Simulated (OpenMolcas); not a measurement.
# GaHSF (SMILES [F][Ga][SH]) at UPBE50/ANO-S-VDZP (Cholesky decomposition), part 2 of 2

OpenMolcas 26.06.

### Step 3. The energy at UPBE50/ANO-S-VDZP (Cholesky decomposition, C-PCM ethanol)

test.input

```
&GATEWAY
Coord
4
bohr
F      0.55472910    -0.45119101     3.43162926
Ga    -1.88793088     0.75135511     1.37653320
S     -0.39465040     0.33136348    -2.87272386
H      1.72783329    -0.63152757    -1.93543860
Basis
ANO-S-VDZP
Group
NoSym
RF-Input
PCM-Model
Solvent=ethanol
Conductor
End of RF-Input
&SEWARD
Medium
&SCF
UHF
Spin
2
KSDFT
HYB_GGA_XC_PBE50
PrOrbitals
1 2
```

Launch:

```bash
$ export MOLCAS_MEM=1860
$ pymolcas test.input > test.log
```

Log:

```text
--- Start Module: gateway ---

                                              &GATEWAY

                       available to each process: 1.9 GB of memory, 1 thread

++    Symmetry information:
      ---------------------

                    Character Table for C1

                             E
                    a        1  x, y, xy, Rz, z, xz, Ry, yz, Rx, I
--

++    Basis set information:
      ----------------------

      Basis set label: F.ANO-S...3S2P1D.

      Electronic valence basis set:
      ------------------
      Associated Effective Charge   9.000000 au
      Associated Actual Charge      9.000000 au
      Nuclear Model: Point charge

      Shell  nPrim  nBasis  Cartesian Spherical Contaminant
         s      10       3        X
         p       6       2        X
         d       3       1                 X

      Basis set label: GA.ANO-S...5S4P2D.

      Electronic valence basis set:
      ------------------
      Associated Effective Charge  31.000000 au
      Associated Actual Charge     31.000000 au
      Nuclear Model: Point charge

      Shell  nPrim  nBasis  Cartesian Spherical Contaminant
         s      17       5        X
         p      15       4        X
         d       9       2                 X

      Basis set label: S.ANO-S...4S3P1D.

      Electronic valence basis set:
      ------------------
      Associated Effective Charge  16.000000 au
      Associated Actual Charge     16.000000 au
      Nuclear Model: Point charge

      Shell  nPrim  nBasis  Cartesian Spherical Contaminant
         s      13       4        X
         p      10       3        X
         d       4       1                 X

      Basis set label: H.ANO-S...2S1P.

      Electronic valence basis set:
      ------------------
      Associated Effective Charge   1.000000 au
      Associated Actual Charge      1.000000 au
      Nuclear Model: Point charge

      Shell  nPrim  nBasis  Cartesian Spherical Contaminant
         s       7       2        X
         p       3       1        X
--

++    Molecular structure info:
      -------------------------

                    ************************************************
                    **** Cartesian Coordinates / bohr, angstrom ****
                    ************************************************

     Center  Label                x              y              z                     x              y              z
        1      F1               0.554729      -0.451191       3.431629              0.293550      -0.238760       1.815940
        2      GA2             -1.887931       0.751355       1.376533             -0.999050       0.397600       0.728430
        3      S3              -0.394650       0.331363      -2.872724             -0.208840       0.175350      -1.520180
        4      H4               1.727833      -0.631528      -1.935439              0.914330      -0.334190      -1.024190

                    ***************************************
                    *    InterNuclear Distances / bohr    *
                    ***************************************

               1 F1            2 GA2           3 S3            4 H4
    1 F1       0.000000
    2 GA2      3.411176        0.000000
    3 S3       6.423284        4.523546        0.000000
    4 H4       5.496736        5.094632        2.512091        0.000000

                    *******************************************
                    *    InterNuclear Distances / angstrom    *
                    *******************************************

               1 F1            2 GA2           3 S3            4 H4
    1 F1       0.000000
    2 GA2      1.805117        0.000000
    3 S3       3.399056        2.393757        0.000000
    4 H4       2.908748        2.695963        1.329341        0.000000
--

            Nuclear Potential Energy            227.94827175 au

--- Stop Module: gateway /rc=_RC_ALL_IS_WELL_ ---

--- Start Module: seward ---

                                              &SEWARD

                       available to each process: 1.9 GB of memory, 1 thread

               SEWARD will generate:
                  Multipole Moment integrals up to order  2
                  Kinetic Energy integrals
                  Nuclear Attraction integrals (point charge)
                  One-Electron Hamiltonian integrals
                  Velocity integrals
                  Reaction Field integrals (PCM)
                  Orbital angular momentum around ( -1.0791   0.4398   0.5482 )
                  Velocity quadrupole around ( -1.0791   0.4398   0.5482 )
                  Cholesky decomposed two-electron repulsion integrals
                   - CD Threshold:   1.00E-06

                   Integrals are discarded if absolute value <: 1.00E-40
                   Integral cutoff threshold is set to       <: 1.00E-40

            Nuclear Potential Energy            227.94827175 au

      Basis set specifications :
      Symmetry species         a
      Basis functions           64

--- Stop Module: seward /rc=_RC_ALL_IS_WELL_ ---
--- Module seward spent 4 seconds ---

--- Start Module: scf ---

                                                &SCF

                       available to each process: 1.9 GB of memory, 1 thread

++    Input section:
      --------------

      Header of the integral files:

[... 9 lines left out ...]
      Nuclear repulsion energy =  227.94827175
[... 73 lines left out ...]
++ Convergence information
                               UHF [...]      iterations: Energy and convergence statistics
[... 20 lines left out ...]
       Convergence after  13 Iterations
[... 3 lines left out ...]
 *                                             SCF/KS-DFT Program, Final results                                             *
 *                                                       Final Results                                                       *
[... 152 lines left out ...]
      NBO located      1.000 non-bonded electrons on atom F1
      NBO located      1.011 non-bonded electrons on atom F1
      NBO located      0.995 non-bonded electrons on atom GA2
      NBO located      1.000 non-bonded electrons on atom GA2
      NBO located      0.999 non-bonded electrons on atom GA2
      NBO located      0.999 non-bonded electrons on atom GA2
      NBO located      0.999 non-bonded electrons on atom GA2
      NBO located      0.999 non-bonded electrons on atom GA2
      NBO located      0.999 non-bonded electrons on atom GA2
      NBO located      0.999 non-bonded electrons on atom GA2
      NBO located      1.000 non-bonded electrons on atom GA2
      NBO located      0.999 non-bonded electrons on atom GA2
      NBO located      1.000 non-bonded electrons on atom GA2
      NBO located      1.000 non-bonded electrons on atom GA2
      NBO located      1.000 non-bonded electrons on atom GA2
      NBO located      1.000 non-bonded electrons on atom GA2
      NBO located      0.998 non-bonded electrons on atom S3
      NBO located      0.999 non-bonded electrons on atom S3
      NBO located      1.000 non-bonded electrons on atom S3
      NBO located      1.000 non-bonded electrons on atom S3
      NBO located      1.000 non-bonded electrons on atom S3
      The remaining    8.268 electrons are to be considered as diffuse
--

++    Molecular orbitals:
      -------------------

      Title: Natural orbitals

      Molecular orbitals for symmetry species 1: a

      Basis set list:
        1 F1     1s                 14 F1     3d2+               27 GA2    5py                40 GA2    3d2+               53 S3     3pz
        2 F1     2s                 15 GA2    1s                 28 GA2    2pz                41 GA2    4d2+               54 S3     4pz
        3 F1     3s                 16 GA2    2s                 29 GA2    3pz                42 S3     1s                 55 S3     3d2-
        4 F1     2px                17 GA2    3s                 30 GA2    4pz                43 S3     2s                 56 S3     3d1-
        5 F1     3px                18 GA2    4s                 31 GA2    5pz                44 S3     3s                 57 S3     3d0
        6 F1     2py                19 GA2    5s                 32 GA2    3d2-               45 S3     4s                 58 S3     3d1+
        7 F1     3py                20 GA2    2px                33 GA2    4d2-               46 S3     2px                59 S3     3d2+
        8 F1     2pz                21 GA2    3px                34 GA2    3d1-               47 S3     3px                60 H4     1s
        9 F1     3pz                22 GA2    4px                35 GA2    4d1-               48 S3     4px                61 H4     2s
       10 F1     3d2-               23 GA2    5px                36 GA2    3d0                49 S3     2py                62 H4     2px
       11 F1     3d1-               24 GA2    2py                37 GA2    4d0                50 S3     3py                63 H4     2py
       12 F1     3d0                25 GA2    3py                38 GA2    3d1+               51 S3     4py                64 H4     2pz
       13 F1     3d1+               26 GA2    4py                39 GA2    4d1+               52 S3     2pz

  Index Energy  Occupation Coefficients ...

    1 -374.9070    2.0000         15 GA2    1s     ( 0.995),

    2  -90.0073    2.0000         42 S3     1s     ( 0.999),
[... 17 lines of this table left out ...]
   11   -4.9139    2.0000         21 GA2    3px    ( 0.583),    25 GA2    3py    (-0.345),    29 GA2    3pz    (-0.359),    46 S3     2px    (-0.404),
                                  52 S3     2pz    (-0.396),

   12   -4.4098    2.0000         21 GA2    3px    (-0.434),    25 GA2    3py    (-0.802),

   13   -5.8688    2.0000         29 GA2    3pz    ( 0.460),    52 S3     2pz    (-0.789),
[... 40 lines of this table left out ...]
   32    0.4452    0.0002         30 GA2    4pz    ( 0.649),    44 S3     3s     ( 0.431),    53 S3     3pz    ( 0.365),    57 S3     3d0    ( 0.511),
                                  58 S3     3d1+   (-0.534),

   33    0.1174    0.0001         26 GA2    4py    (-0.680),    27 GA2    5py    ( 0.363),

   34    0.4983    0.0000          5 F1     3px    (-0.469),    31 GA2    5pz    ( 0.445),    37 GA2    4d0    (-0.600),    39 GA2    4d1+   ( 0.668),
[... 30 lines of this table left out ...]
   46    0.7110    0.0000         18 GA2    4s     ( 0.919),    44 S3     3s     ( 0.694),    48 S3     4px    ( 0.744),    60 H4     1s     (-1.238),
                                  61 H4     2s     (-1.004),

   47    0.3883    0.0000         51 S3     4py    ( 0.448),    56 S3     3d1-   ( 0.463),

   48    0.5119    0.0000         26 GA2    4py    (-0.643),    35 GA2    4d1-   ( 0.445),    50 S3     3py    ( 0.396),    51 S3     4py    ( 0.687),
                                  56 S3     3d1-   ( 0.545),

   49    0.4457    0.0000         22 GA2    4px    ( 0.471),    44 S3     3s     (-0.583),    45 S3     4s     (-0.678),    47 S3     3px    (-0.477),
                                  48 S3     4px    (-0.835),    54 S3     4pz    (-0.601),    60 H4     1s     ( 0.761),    61 H4     2s     ( 0.528),

[... 7 lines of this table left out ...]
   53    0.6203    0.0000          9 F1     3pz    ( 0.519),    18 GA2    4s     ( 0.387),    30 GA2    4pz    (-0.673),    39 GA2    4d1+   (-0.435),
                                  54 S3     4pz    (-0.375),

   54    0.8236    0.0000          2 F1     2s     ( 0.704),     3 F1     3s     ( 0.694),     9 F1     3pz    (-0.759),    18 GA2    4s     (-0.550),
                                  22 GA2    4px    (-0.597),    30 GA2    4pz    (-0.887),

   55    0.6326    0.0000          7 F1     3py    ( 0.580),    26 GA2    4py    (-0.325),    27 GA2    5py    ( 0.411),    33 GA2    4d2-   (-0.404),
                                  41 GA2    4d2+   (-0.426),

   56    2.0873    0.0000         13 F1     3d1+   (-0.590),    44 S3     3s     ( 0.546),    60 H4     1s     (-1.014),

   57    1.4071    0.0000         44 S3     3s     (-0.975),    53 S3     3pz    (-0.616),    60 H4     1s     ( 0.836),    62 H4     2px    (-1.042),
[... 6 lines of this table left out ...]
                                  26 GA2    4py    ( 0.385),    44 S3     3s     ( 0.501),    60 H4     1s     (-0.504),    62 H4     2px    ( 0.433),

--

++    Molecular properties:
      ---------------------

      Charge (e):
                      =   -0.0000
      Dipole Moment (debye):
      Origin of the operator (angstrom)=   -0.5710    0.2327    0.2901
                   X= -2.7679E+00               Y=  1.2285E+00               Z=  2.4270E-01           Total=  3.0380E+00
      Quadrupole Moment (debye*angstrom):
      Origin of the operator (angstrom)=   -0.5710    0.2327    0.2901
                  XX= -3.3340E+01              XY= -1.0251E-01              XZ= -4.4134E+00              YY= -3.4384E+01
                  YZ=  2.4378E+00              ZZ= -4.2663E+01
      In traceless form (debye*angstrom)
                  XX=  5.1838E+00              XY= -1.5377E-01              XZ= -6.6202E+00              YY=  3.6177E+00
                  YZ=  3.6567E+00              ZZ= -8.8014E+00
--

--- Stop Module: scf /rc=_RC_ALL_IS_WELL_ ---
--- Module scf spent 11 seconds ---

.##################.
.# Happy landing! #.
.##################.

    Timing: Wall=15.86 User=14.51 System=1.34
```

Run time: 16 s. Hardware: 1 thread of Arm Neoverse V1, shared host; peak memory 0.25 GiB.

### Step 4. What came out

The summary covers parts 1 to 2.

At UPBE50/ANO-S-VDZP (Cholesky decomposition):

| quantity | value |
| --- | --- |
| gas phase: total energy | -2423.18035 Eh |
| gas phase: dipole moment | 2.31 D |
| gas phase: HOMO energy (highest over α and β) | -8.55 eV |
| gas phase: LUMO energy (lowest over α and β) | -3.54 eV |
| gas phase: ⟨S²⟩ | 0.760 |
| C-PCM, ethanol: total energy | -2423.19280 Eh |
| C-PCM, ethanol: dipole moment | 3.04 D |
| C-PCM, ethanol: HOMO energy (highest over α and β) | -8.04 eV |
| C-PCM, ethanol: LUMO energy (lowest over α and β) | -2.99 eV |
| C-PCM, ethanol: ⟨S²⟩ | 0.759 |
| energy change from gas to solvent at fixed shape | -0.339 eV |

What this shows: The solvent model (C-PCM, ethanol) lowers the energy by 0.34 eV (−32.7 kJ/mol) at the same shape. It holds the electrostatic part alone, without cavity or dispersion terms. Mulliken charges (gas phase) run from -0.58 on F1 to +0.68 on Ga2. Mulliken charges (C-PCM, ethanol) run from -0.62 on F1 to +0.78 on Ga2; they depend strongly on the basis.
